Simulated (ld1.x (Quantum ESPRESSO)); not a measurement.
# Ytterbium: generating and testing a PAW potential

Task: generate the file, and judge it by its errors in other configurations, its logarithmic derivatives, its ghosts and its cutoff.

Program: ld1.x (Quantum ESPRESSO) 7.5. Reference atom: LDA (PW92), scalar-relativistic, spherical and spin-unpolarised. All values are calculated.

**1. The atom and the settings**

The settings as typed:

```
element                 : ytterbium (Yb, Z = 70)
type                    : PAW
frozen core             : [Kr] 4d10
valence charge          : 24
reference configuration : 4f14 5s2 5p6 5d0 6s2 6p0
partial waves           : 5s (bound): rcut 1.90, rcutus 2.15 bohr; 6s (bound): rcut 1.90, rcutus 2.15 bohr; 5p (bound): rcut 1.95, rcutus 2.20 bohr; 6p (bound, empty): rcut 1.95, rcutus 2.20 bohr; 5d (bound, empty): rcut 2.45, rcutus 3.20 bohr; 5d channel at 3.2 Ry: rcut 2.45, rcutus 3.20 bohr; 4f (bound): rcut 0.75, rcutus 0.85 bohr; 4f channel at 1.6 Ry: rcut 0.75, rcutus 0.85 bohr
local potential         : all-electron potential smoothed inside 2.50 bohr (lloc = -1)
core correction         : Bessel-smoothed model core inside 0.55 bohr
augmentation charge     : PSQ, inside the norm-conserving radii
```

The nodes and maxima of the atom's own shells, from an earlier all-electron run, set the scale for the radii.

All-electron outer shells of the reference configuration (LDA (PW92), scalar-relativistic, ld1.x):

```
shell  level (eV)  outermost node (bohr)  outermost maximum (bohr)
   4p     -337.61                   0.26                      0.48
   4d     -177.78                   0.24                      0.49
   5s      -55.10                   0.58                      1.07
   5p      -27.59                   0.62                      1.24
   6s       -4.08                   1.46                      3.20
   4f       -3.24                      –                      0.49
   6p       -1.16                   1.81                      4.66
   5d       -0.83                   0.70                      2.12
```

**2. Generation**

Contents of Yb.in:

```
 &input
   title='Yb', zed=70., rel=1, dft='PW', iswitch=3,
   config='[Xe] 4f14 5d0 6s2 6p0',
   nld=4, rlderiv=3.50, eminld=-6.0, emaxld=5.0, deld=0.02
 /
 &inputp
   pseudotype=3, lpaw=.true., tm=.true., lloc=-1, rcloc=2.50,
   nlcc=.true., new_core_ps=.true., rcore=0.55,
   which_augfun='PSQ', rmatch_augfun_nc=.true.,
   file_pseudopw='Yb.UPF', file_wfcaegen='ae.wfc', file_wfcncgen='nc.wfc', file_beta='beta', file_chi='chi', file_wfcusgen='us.wfc'
 /
8
5S  1  0   2.00   0.00  1.90  2.15  0.0
6S  2  0   2.00   0.00  1.90  2.15  0.0
5P  2  1   6.00   0.00  1.95  2.20  0.0
6P  3  1   0.00   0.00  1.95  2.20  0.0
5D  3  2   0.00   0.00  2.45  3.20  0.0
5D  3  2   0.00   3.20  2.45  3.20  0.0
4F  4  3  14.00   0.00  0.75  0.85  0.0
4F  4  3   0.00   1.60  0.75  0.85  0.0
 &test
   configts(1)='4f14 5s2 5p6 5d0 6s2 6p0'
 /
```

Started as:

```console
$ ld1.x < Yb.in > Yb.out
```

What the program wrote to Yb.out (without the banner and most projector matrices):

```text
     Program LD1 v.7.5
     --------------------------- All-electron run ----------------------------

     Yb
     scalar relativistic calculation

     atomic number is 70.00
     dft =PW   lsd =0 sic =0 latt =0  beta=0.20 tr2=1.0E-14
     Exchange-correlation= PW
                           (   1   4   0   0   0   0   0)
     mesh =1269 r(mesh) =  99.63413 a.u. xmin = -7.00 dx = 0.01250
     1 Ry =  13.60569312 eV, c = 137.03599908

     n l     nl                  e(Ry)          e(Ha)          e(eV)
     1 0     1S 1( 2.00)     -4497.5236     -2248.7618    -61191.9253
     2 0     2S 1( 2.00)      -762.0749      -381.0374    -10368.5572
     2 1     2P 1( 6.00)      -671.8919      -335.9460     -9141.5555
     3 0     3S 1( 2.00)      -171.7298       -85.8649     -2336.5028
     3 1     3P 1( 6.00)      -144.5492       -72.2746     -1966.6917
     4 0     4S 1( 2.00)       -33.7396       -16.8698      -459.0508
     4 1     4P 1( 6.00)       -24.8136       -12.4068      -337.6056
     3 2     3D 1(10.00)      -111.4019       -55.7009     -1515.6996
     5 0     5S 1( 2.00)        -4.0499        -2.0250       -55.1017
     5 1     5P 1( 6.00)        -2.0275        -1.0137       -27.5850
     4 2     4D 1(10.00)       -13.0666        -6.5333      -177.7806
     4 3     4F 1(14.00)        -0.2383        -0.1192        -3.2424
     5 2     5D 1( 0.00)        -0.0607        -0.0304        -0.8263
     6 0     6S 1( 2.00)        -0.2998        -0.1499        -4.0786
     6 1     6P 1( 0.00)        -0.0849        -0.0424        -1.1551

     final scf error:  6.4E-15 reached in  34 iterations

     Etot =  -28102.347740 Ry,  -14051.173870 Ha, -382351.919382 eV

     Ekin =   30621.671513 Ry,   15310.835757 Ha,  416629.065524 eV
     Encl =  -69197.461591 Ry,  -34598.730795 Ha, -941479.427292 eV
     Eh   =   11041.732869 Ry,    5520.866435 Ha,  150230.428963 eV
     Exc  =    -568.290531 Ry,    -284.145266 Ha,   -7731.986576 eV

     normalization and overlap integrals

     s(1S/1S) =  1.000000  <r> =   0.0197  <r2> =    0.0005  r(max) =   0.0125
     s(2S/2S) =  1.000000  <r> =   0.0834  <r2> =    0.0082  r(max) =   0.0708
     s(2P/2P) =  1.000000  <r> =   0.0742  <r2> =    0.0067  r(max) =   0.0572
     s(3S/3S) =  1.000000  <r> =   0.2169  <r2> =    0.0538  r(max) =   0.1997
     s(3P/3P) =  1.000000  <r> =   0.2164  <r2> =    0.0543  r(max) =   0.1972
     s(4S/4S) =  1.000000  <r> =   0.4881  <r2> =    0.2691  r(max) =   0.4557
     s(4P/4P) =  1.000000  <r> =   0.5185  <r2> =    0.3061  r(max) =   0.4790
     s(3D/3D) =  1.000000  <r> =   0.1962  <r2> =    0.0451  r(max) =   0.1595
     s(5S/5S) =  1.000000  <r> =   1.2076  <r2> =    1.6459  r(max) =   1.0661
     s(5P/5P) =  1.000000  <r> =   1.4523  <r2> =    2.4136  r(max) =   1.2386
     s(4D/4D) =  1.000000  <r> =   0.5603  <r2> =    0.3648  r(max) =   0.4912
     s(4F/4F) =  1.000001  <r> =   0.7910  <r2> =    0.8855  r(max) =   0.4851
     s(5D/5D) =  1.000000  <r> =   3.7019  <r2> =   18.1484  r(max) =   2.1202
     s(6S/6S) =  1.000000  <r> =   3.8712  <r2> =   17.1430  r(max) =   3.2027
     s(6P/6P) =  1.000000  <r> =   5.7226  <r2> =   37.9885  r(max) =   4.6600

     ------------------------ End of All-electron run ------------------------

     --------------------- Generating PAW atomic setup --------------------

      Generating local potential from pseudized AE potential:
      Matching radius rcloc =   2.5000

      Local pseudo, rcloc= 2.526 Estimated cut-off energy=     3.87 Ry

      Computing core charge for nlcc:

       r > 0.56 : true rho core
      Core charge pseudized with two Bessel functions
      Integrated core pseudo-charge :  24.73
      Wfc-us  5S rcutus= 2.174  Estimated cut-off energy=    11.94 Ry
      Wfc-us  6S rcutus= 2.174  Estimated cut-off energy=    24.35 Ry
      Wfc-us  5P rcutus= 2.174  Estimated cut-off energy=    17.80 Ry
      Wfc-us  6P rcutus= 2.174  Estimated cut-off energy=    32.22 Ry
      Wfc-us  5D rcutus= 3.163  Estimated cut-off energy=    11.28 Ry
      Wfc-us  5D rcutus= 3.163  Estimated cut-off energy=    12.77 Ry
      Wfc-us  4F rcutus= 0.841  Estimated cut-off energy=   221.54 Ry
      Wfc-us  4F rcutus= 0.841  Estimated cut-off energy=   233.17 Ry

     Required augmentation: PSQ   radius:    3.200000

     Q pseudized with Bessel functions
     Expected ecutrho=    1191.1392 due to l1=  3   l2=  3

     Estimated PAW energy = -994.300816 Ryd

     The PAW screened D coefficients
    -0.60355     0.83820     0.00000     0.00000     0.00000     0.00000
     0.00000     0.00000
     0.83820     0.26322     0.00000     0.00000     0.00000     0.00000
     0.00000     0.00000
     0.00000     0.00000    -1.25342    -0.17630     0.00000     0.00000
     0.00000     0.00000
     0.00000     0.00000    -0.17630    -0.10816     0.00000     0.00000
     0.00000     0.00000
     0.00000     0.00000     0.00000     0.00000    -0.11021     0.05378
     0.00000     0.00000
     0.00000     0.00000     0.00000     0.00000     0.05378     0.44646
     0.00000     0.00000
     0.00000     0.00000     0.00000     0.00000     0.00000     0.00000
   -16.85688    -9.40732
     0.00000     0.00000     0.00000     0.00000     0.00000     0.00000
    -9.40732    -5.66576

     The PAW descreened D coefficients (US)
    -3.82824    -1.27117     0.00000     0.00000     0.00000     0.00000
     0.00000     0.00000
    -1.27117    -0.47633     0.00000     0.00000     0.00000     0.00000
     0.00000     0.00000
     0.00000     0.00000    -0.49656    -0.49806     0.00000     0.00000
     0.00000     0.00000
     0.00000     0.00000    -0.49806    -0.46637     0.00000     0.00000
     0.00000     0.00000
     0.00000     0.00000     0.00000     0.00000     0.01794     0.80102
     0.00000     0.00000
     0.00000     0.00000     0.00000     0.00000     0.80102     2.08673
     0.00000     0.00000
     0.00000     0.00000     0.00000     0.00000     0.00000     0.00000
   -12.72393    -5.75297
     0.00000     0.00000     0.00000     0.00000     0.00000     0.00000
    -5.75297    -4.79735

     ------------------- End of pseudopotential generation -------------------

     [... the all-electron block is printed once more ...]


     Computing logarithmic derivative in   3.51758
     Computing logarithmic derivative in   3.51758
     Computing the partial wave expansion
     R is outside the sphere for l=    0 j= 0.00
     R is outside the sphere for l=    0 j= 0.00
     R is outside the sphere for l=    1 j= 0.00
     R is outside the sphere for l=    1 j= 0.00
     R is outside the sphere for l=    2 j= 0.00
     R is outside the sphere for l=    2 j= 0.00
     R is outside the sphere for l=    3 j= 0.00
     R is outside the sphere for l=    3 j= 0.00

     ---------------------- Testing the pseudopotential ----------------------

     Yb
     scalar relativistic calculation

     atomic number is 70.00   valence charge is 24.00
     dft = SLA  PW   NOGX NOGC   lsd =0 sic =0 latt =0  beta=0.20 tr2=1.0E-14
     mesh =1269 r(mesh) =  99.63413 xmin = -7.00 dx = 0.01250

     n l     nl             e AE (Ry)        e PS (Ry)    De AE-PS (Ry)
     4 3     4F   1(14.00)       -0.23831       -0.23860        0.00029
     1 0     5S   1( 2.00)       -4.04990       -4.05014        0.00024
     2 1     5P   1( 6.00)       -2.02746       -2.02767        0.00021
     3 2     5D   1( 0.00)       -0.06073       -0.06084        0.00011
     2 0     6S   1( 2.00)       -0.29977       -0.29985        0.00008
     3 1     6P   1( 0.00)       -0.08490       -0.08496        0.00007

     eps = 2.9E-15  iter = 14

     Etot =  -28102.347740 Ry,  -14051.173870 Ha, -382351.919382 eV
     Etotps =  -994.300831 Ry,    -497.150416 Ha,  -13528.151982 eV

     Ekin =     894.546238 Ry,     447.273119 Ha,   12170.921602 eV
     Encl =   -1800.577856 Ry,    -900.288928 Ha,  -24498.109747 eV
     Ehrt =     480.020834 Ry,     240.010417 Ha,    6531.016158 eV
     Ecxc =    -568.290048 Ry,    -284.145024 Ha,   -7731.979995 eV
     (Ecc =     -98.046290 Ry,     -49.023145 Ha,   -1333.987738 eV)

     ---------------------- End of pseudopotential test ----------------------
```

Wall time 4.3 s (1 thread of Neoverse-V1, shared host). (Generation and the later configuration tests together.)

All-electron and pseudo partial waves u(r) = r·R(r), from the program's wave files:

```
r (bohr)    5d AE   5d PS    6s AE    6s PS
   0.160   0.1015  0.0007   0.1058   0.2431
   0.320  -0.1333  0.0056  -0.1200   0.4490
   0.480  -0.1754  0.0181  -0.0995   0.5882
   0.640  -0.0590  0.0407   0.0882   0.6447
   0.800   0.0902  0.0746   0.2209   0.6183
   0.960   0.2207  0.1190   0.2536   0.5229
   1.120   0.3210  0.1719   0.2100   0.3819
   1.280   0.3929  0.2301   0.1225   0.2216
   1.440   0.4423  0.2896   0.0165   0.0645
   1.600   0.4745  0.3463  -0.0919  -0.0745
   1.760   0.4941  0.3965  -0.1932  -0.1898
   1.920   0.5045  0.4374  -0.2829  -0.2830
   2.080   0.5084  0.4672  -0.3589  -0.3590
   2.240   0.5076  0.4859  -0.4212  -0.4212
   2.400   0.5035  0.4943  -0.4706  -0.4706
   2.560   0.4970  0.4945  -0.5081  -0.5081
   2.720   0.4890  0.4889  -0.5352  -0.5352
   2.880   0.4798  0.4801  -0.5532  -0.5532
   3.040   0.4699  0.4699  -0.5635  -0.5635
   3.200   0.4594  0.4594  -0.5672  -0.5672
   3.360   0.4485  0.4485  -0.5653  -0.5653
   3.520   0.4372  0.4372  -0.5588  -0.5588
   3.680   0.4258  0.4258  -0.5486  -0.5486
   3.840   0.4143  0.4143  -0.5352  -0.5352
   4.000   0.4026  0.4026  -0.5195  -0.5195
   4.160   0.3909  0.3909  -0.5019  -0.5019
```

(Part 1 of 2 ends here.)
